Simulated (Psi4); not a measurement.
# C4F6 (hexafluoro-1,3-butadiene): PBE0/def2-SVP

What is the vertical ionisation energy of C4F6 (hexafluoro-1,3-butadiene) at PBE0/def2-SVP? 

Program for the calculation: Psi4 1.11.

**1. Starting point**

C4F6: 10 atoms, total charge 0, spin state singlet. As SMILES, `FC(F)=C(F)C(F)=C(F)F`. The coordinates come from a PBE0-D4/def2-TZVP relaxation. This is one conformer, not always the lowest.

Bond lengths: F1–C2 1.305 Å, C2–F3 1.305 Å, C2–C4 1.331 Å, C4–F5 1.337 Å, C4–C6 1.449 Å, C6–F7 1.337 Å, C6–C8 1.331 Å, C8–F9 1.305 Å, C8–F10 1.305 Å. Some angles: F1–C2–F3 112.3°, F1–C2–C4 123.7°, F3–C2–C4 124.0°, C2–C4–F5 118.1°, C2–C4–C6 125.1°, F5–C4–C6 116.8°, C4–C6–F7 116.8°, C4–C6–C8 125.1°, F7–C6–C8 118.1°, C6–C8–F9 124.0°.

**2. The energy at PBE0/def2-SVP**

Input file calc.py:

```python
import psi4

psi4.set_memory(2200000000)
psi4.set_num_threads(1)
psi4.core.set_output_file('output.dat', False)

geom = psi4.geometry("""
0 1
F
C 1 1.304684
F 2 1.305356 1 112.32866
C 2 1.330511 1 123.67031 3 179.26539
F 4 1.337332 2 118.08758 1 3.42678
C 4 1.448645 2 125.05458 1 -174.60949
F 6 1.337337 4 116.83114 2 32.77256
C 6 1.330504 7 118.08561 4 -178.19974
F 8 1.305364 6 123.99728 7 -177.39507
F 8 1.304674 9 112.32817 6 179.25987
symmetry c1
""")

psi4.set_options({
    'basis': 'def2-SVP',
    'puream': True,
    'e_convergence': 1e-09,
    'd_convergence': 1e-08,
    'scf_type': 'pk',
    'dft_radial_points': 99,
    'dft_spherical_points': 590,
})

e, wfn = psi4.energy('pbe0', molecule=geom, return_wfn=True)
psi4.oeprop(wfn, 'MULLIKEN_CHARGES', 'WIBERG_LOWDIN_INDICES', 'DIPOLE')
print(f'total energy {e:.8f} hartree = {e * 27.211386:.5f} eV')
```

On the command line:

```
$ python calc.py
```

output.dat:

```text
=> Loading Basis Set <=

    Name: DEF2-SVP
    Role: ORBITAL
    Keyword: BASIS

         ---------------------------------------------------------
                                   SCF
                              RKS Reference
                        1 Threads,   2098 MiB Core
         ---------------------------------------------------------

  ==> Geometry <==

    Molecular point group: c1
    Full point group: C1

    Geometry (in Angstrom), charge = 0, multiplicity = 1:

       Center              X                  Y                   Z               Mass
    ------------   -----------------  -----------------  -----------------  -----------------
         F            0.087208929561    -1.075153118442    -2.777740845645    18.998403162730
         C            0.087208929561    -1.075153118442    -1.473056845645    12.000000000000
         F            0.087208929561    -2.282633257131    -0.977127413761    18.998403162730
         C            0.101405719457     0.032062371929    -0.735403925798    12.000000000000
         F            0.045979255096     1.209830768565    -1.366471583945    18.998403162730
         C            0.213287057206     0.068534493274     0.708453645659    12.000000000000
         F            0.944693807740    -0.893186004938     1.281697136821    18.998403162730
         C           -0.322249066758     1.000020834682     1.493167064504    12.000000000000
         F           -1.094396703002     1.960755887794     1.063339938718    18.998403162730
         F           -0.121005377500     1.064301478823     2.780623169619    18.998403162730

  Running in c1 symmetry.

  Rotational constants: A =      0.07974  B =      0.02798  C =      0.02190 [cm^-1]
  Rotational constants: A =   2390.50673  B =    838.80941  C =    656.54166 [MHz]
  Nuclear repulsion =  564.449344979433704

  Charge       = 0
  Multiplicity = 1
  Electrons    = 78
  Nalpha       = 39
  Nbeta        = 39

  ==> Algorithm <==

  SCF Algorithm Type is PK.
  DIIS enabled.
  MOM disabled.
  Fractional occupation disabled.
  Guess Type is SAD.
  Energy threshold   = 1.00e-09
  Density threshold  = 1.00e-08
  Integral threshold = 1.00e-12

  ==> Primary Basis <==

  Basis Set: DEF2-SVP
    Blend: DEF2-SVP
    Number of shells: 60
    Number of basis functions: 140
    Number of Cartesian functions: 150
    Spherical Harmonics?: true
    Max angular momentum: 2

  ==> DFT Potential <==

   => LibXC <=

    Version 7.1.2

   => Composite Functional: PBE0 <=

    PBE0 Hyb-GGA Exchange-Correlation Functional

    Deriv               =              1
    GGA                 =           TRUE
    Meta                =          FALSE

    Exchange Hybrid     =           TRUE
    MP2 Hybrid          =          FALSE

   => Exchange Functionals <=

    0.7500   Perdew, Burke & Ernzerhof

   => Exact (HF) Exchange <=

    0.2500               HF

   => Correlation Functionals <=

    1.0000   Perdew, Burke & Ernzerhof

   => LibXC Density Thresholds  <==

    XC_HYB_GGA_XC_PBEH:  1.00E-15

   => Molecular Quadrature <=

    Radial Scheme          =       TREUTLER
    Pruning Scheme         =           NONE
    Nuclear Scheme         =       TREUTLER

    Blocking Scheme        =         OCTREE
    BS radius alpha        =              1
    Pruning alpha          =              1
    Radial Points          =             99
    Spherical Points       =            590
    Total Points           =         548540
    Total Blocks           =           3877
    Max Points             =            256
    Max Functions          =            125
    Weights Tolerance      =       1.00E-15

  ==> Integral Setup <==

  Using in-core PK algorithm.
   Calculation information:
      Number of atoms:                  10
      Number of AO shells:              60
      Number of primitives:            120
      Number of atomic orbitals:       150
      Number of basis functions:       140

      Integral cutoff                 1.00e-12
      Number of threads:                 1

  Performing in-core PK
  Using 97426770 doubles for integral storage.
  We computed 1119608 shell quartets total.
  Whereas there are 1675365 unique shell quartets.

  ==> DiskJK: Disk-Based J/K Matrices <==

    J tasked:                  Yes
    K tasked:                  Yes
    wK tasked:                  No
    Memory [MiB]:             1416
    Schwarz Cutoff:          1E-12

  Cached 10.0% of DFT collocation blocks in 0.139 [GiB].

  Minimum eigenvalue in the overlap matrix is 1.3837794752E-03.
  Reciprocal condition number of the overlap matrix is 2.8486694905E-04.
    Using symmetric orthogonalization.

  ==> Pre-Iterations <==

  SCF Guess: Superposition of Atomic Densities via on-the-fly atomic UHF (no occupation information).

   -------------------------
    Irrep   Nso     Nmo
   -------------------------
     A        140     140
   -------------------------
    Total     140     140
   -------------------------

  ==> Iterations <==

                        Total Energy        Delta E     RMS |[F,P]|

   @RKS iter SAD:  -750.01904804382298   -7.50019e+02   0.00000e+00
   @RKS iter   1:  -749.96674156806807    5.23065e-02   3.63343e-03 DIIS/ADIIS
   @RKS iter   2:  -749.93522940075127    3.15122e-02   3.93149e-03 DIIS/ADIIS
   @RKS iter   3:  -750.06654163171129   -1.31312e-01   1.04198e-03 DIIS/ADIIS
   @RKS iter   4:  -750.07641904305387   -9.87741e-03   2.07467e-04 DIIS/ADIIS
   @RKS iter   5:  -750.07666688567713   -2.47843e-04   7.84266e-05 DIIS
   @RKS iter   6:  -750.07671145852339   -4.45728e-05   1.37963e-05 DIIS
   @RKS iter   7:  -750.07671272117079   -1.26265e-06   5.34977e-06 DIIS
   @RKS iter   8:  -750.07671289873338   -1.77563e-07   7.85157e-07 DIIS
   @RKS iter   9:  -750.07671290463873   -5.90535e-09   1.18893e-07 DIIS
   @RKS iter  10:  -750.07671290472081   -8.20819e-11   8.07565e-08 DIIS
   @RKS iter  11:  -750.07671290476321   -4.24052e-11   8.49116e-09 DIIS
  Energy and wave function converged.

  ==> Post-Iterations <==

   Electrons on quadrature grid:
      Ntotal   =   78.0000007988 ; deviation = 7.988e-07

    Orbital Energies [Eh]
    ---------------------

    Doubly Occupied:

       1A    -24.842125     2A    -24.842074     3A    -24.840227
       4A    -24.840226     5A    -24.812028     6A    -24.812024
       7A    -10.426742     8A    -10.426708     9A    -10.353340
      10A    -10.353073    11A     -1.340853    12A     -1.339981
      13A     -1.280136    14A     -1.277729    15A     -1.271132
      16A     -1.264039    17A     -0.866253    18A     -0.813016
      19A     -0.706823    20A     -0.675327    21A     -0.645274
      22A     -0.636298    23A     -0.615586    24A     -0.605715
      25A     -0.581761    26A     -0.575561    27A     -0.564851
      28A     -0.512714    29A     -0.501060    30A     -0.499713
      31A     -0.496353    32A     -0.492151    33A     -0.491302
      34A     -0.474957    35A     -0.469500    36A     -0.466157
      37A     -0.417976    38A     -0.323002    39A     -0.258417

    Virtual:

      40A     -0.033595    41A      0.022535    42A      0.091609
      43A      0.127633    44A      0.133955    45A      0.134026
      46A      0.212810    47A      0.256141    48A      0.345960
      49A      0.393817    50A      0.397967    51A      0.427881
      52A      0.441303    53A      0.444012    54A      0.467898
      55A      0.476600    56A      0.499466    57A      0.507430
      58A      0.521527    59A      0.590066    60A      0.597356
      61A      0.611502    62A      0.619555    63A      0.713264
      64A      0.725743    65A      0.783711    66A      0.808437
      67A      1.100464    68A      1.104324    69A      1.112418
      70A      1.121469    71A      1.145237    72A      1.166453
      73A      1.168258    74A      1.200818    75A      1.241476
      76A      1.247687    77A      1.301842    78A      1.325325
      79A      1.337892    80A      1.378151    81A      1.397637
      82A      1.405621    83A      1.409248    84A      1.439606
      85A      1.452646    86A      1.484007    87A      1.553433
      88A      1.579795    89A      1.624472    90A      1.680064
      91A      1.726148    92A      1.732318    93A      1.805749
      94A      1.820834    95A      1.860376    96A      1.888728
      97A      1.896644    98A      1.940376    99A      1.947766
     100A      1.972770   101A      2.010709   102A      2.036058
     103A      2.105949   104A      2.173933   105A      2.185146
     106A      2.347002   107A      2.371924   108A      2.467545
     109A      2.605109   110A      2.676299   111A      3.009716
     112A      3.010620   113A      3.016696   114A      3.017731
     115A      3.032541   116A      3.047067   117A      3.050631
     118A      3.054035   119A      3.062569   120A      3.075335
     121A      3.089454   122A      3.099214   123A      3.166840
     124A      3.179183   125A      3.254135   126A      3.261539
     127A      3.311397   128A      3.315832   129A      3.380765
     130A      3.388620   131A      3.434076   132A      3.442536
     133A      3.645487   134A      3.678832   135A      3.756999
     136A      3.805187   137A      3.825087   138A      3.856445
     139A      3.992744   140A      4.016918

    Final Occupation by Irrep:
              A
    DOCC [    39 ]
    NA   [    39 ]
    NB   [    39 ]

  @RKS Final Energy:  -750.07671290476321

   => Energetics <=

    Nuclear Repulsion Energy =            564.4493449794337039
    One-Electron Energy =               -2161.7991830520118128
    Two-Electron Energy =                 910.7349547327323762
    DFT Exchange-Correlation Energy =     -63.4618295649173234
    Empirical Dispersion Energy =           0.0000000000000000
    VV10 Nonlocal Energy =                  0.0000000000000000
    Total Energy =                       -750.0767129047632125

Computation Completed

Properties will be evaluated at   0.000000,   0.000000,   0.000000 [a0]

Properties computed using the SCF density matrix

 Multipole Moments:

 ------------------------------------------------------------------------------------
     Multipole            Electronic (a.u.)      Nuclear  (a.u.)        Total (a.u.)
 ------------------------------------------------------------------------------------

 L = 1.  Multiply by 2.5417464519 to convert [e a0] to [Debye]
 Dipole X            :         -0.1459562            0.0474612           -0.0984950
 Dipole Y            :         -0.0466612            0.0151731           -0.0314880
 Dipole Z            :          0.0125016           -0.0040757            0.0084260
 Magnitude           :                                                    0.1037485

 ------------------------------------------------------------------------------------

	total time  =         19 seconds =       0.32 minutes

Properties will be evaluated at   0.000000,   0.000000,   0.000000 [a0]
OEProp: No title given, name of density matrix used for the following properties is 'SCF density'

 Multipole Moments:

 ------------------------------------------------------------------------------------
     Multipole            Electronic (a.u.)      Nuclear  (a.u.)        Total (a.u.)
 ------------------------------------------------------------------------------------

 L = 1.  Multiply by 2.5417464519 to convert [e a0] to [Debye]
 Dipole X            :         -0.1459562            0.0474612           -0.0984950
 Dipole Y            :         -0.0466612            0.0151731           -0.0314880
 Dipole Z            :          0.0125016           -0.0040757            0.0084260
 Magnitude           :                                                    0.1037485

 ------------------------------------------------------------------------------------
  Mulliken Charges: (a.u.)
   Center  Symbol    Alpha    Beta     Spin     Total
       1     F     4.56923  4.56923  0.00000 -0.13846
       2     C     2.80791  2.80791  0.00000  0.38418
       3     F     4.56892  4.56892  0.00000 -0.13784
       4     C     2.95746  2.95746  0.00000  0.08507
       5     F     4.59648  4.59648  0.00000 -0.19295
       6     C     2.95747  2.95747  0.00000  0.08506
       7     F     4.59648  4.59648  0.00000 -0.19296
       8     C     2.80791  2.80791  0.00000  0.38418
       9     F     4.56892  4.56892  0.00000 -0.13785
      10     F     4.56922  4.56922  0.00000 -0.13845

   Total alpha = 39.00000, Total beta = 39.00000, Total charge =  0.00000

  Wiberg Bond Indices using Orthogonal Lowdin Orbitals:

  Irrep: 1 Size: 10 x 10

                 1                   2                   3                   4                   5

    1     0.00000000000000     1.37583500678940     0.07238096323984     0.12208459445912     0.01208954288452
    2     1.37583500678940     0.00000000000000     1.36813989946262     1.71195628435981     0.12998280479815
    3     0.07238096323984     1.36813989946262     0.00000000000000     0.12547433097336     0.01732599493024
    4     0.12208459445912     1.71195628435981     0.12547433097336     0.00000000000000     1.25929577181849
    5     0.01208954288452     0.12998280479815     0.01732599493024     1.25929577181849     0.00000000000000
    6     0.01295905229008     0.10396546870469     0.01125603108527     1.09855806378654     0.06604486965799
    7     0.00150950128052     0.01357548126014     0.00434131973006     0.06604345557895     0.00839086086990
    8     0.01119039371324     0.06113653515477     0.00798652766650     0.10396438672576     0.01357489633213
    9     0.00135362234648     0.00798632587169     0.00112061920359     0.01125510819876     0.00434085473314
   10     0.00197006130958     0.01119055506763     0.00135369168863     0.01295883412745     0.00150950826422

                 6                   7                   8                   9                  10

    1     0.01295905229008     0.00150950128052     0.01119039371324     0.00135362234648     0.00197006130958
    2     0.10396546870469     0.01357548126014     0.06113653515477     0.00798632587169     0.01119055506763
    3     0.01125603108527     0.00434131973006     0.00798652766650     0.00112061920359     0.00135369168863
    4     1.09855806378654     0.06604345557895     0.10396438672576     0.01125510819876     0.01295883412745
    5     0.06604486965799     0.00839086086990     0.01357489633213     0.00434085473314     0.00150950826422
    6     0.00000000000000     1.25928477025236     1.71196146806136     0.12547236205519     0.12208668207359
    7     1.25928477025236     0.00000000000000     0.12998464387128     0.01732607077573     0.01209037164702
    8     1.71196146806136     0.12998464387128     0.00000000000000     1.36812754212079     1.37584888335994
    9     0.12547236205519     0.01732607077573     1.36812754212079     0.00000000000000     0.07238145916839
   10     0.12208668207359     0.01209037164702     1.37584888335994     0.07238145916839     0.00000000000000

  Atomic Valences:

 #  #
 Irrep: 1
      1:    1.611372738312790
      2:    4.783768361468899
      3:    1.609379377980131
      4:    4.511590830028257
      5:    1.512555104288779
      6:    4.511588767967080
      7:    1.512546475265947
      8:    4.783775277005784
      9:    1.609363964473766
     10:    1.611390046706451
```

Standard output:

```text
total energy -750.07671290 hartree = -20410.62696 eV
```

Run time: 20 s. Hardware: 1 thread of Intel Xeon 6975P-C (Granite Rapids), shared host; peak memory 1.1 GiB.

(Part 1 of 2 ends here.)
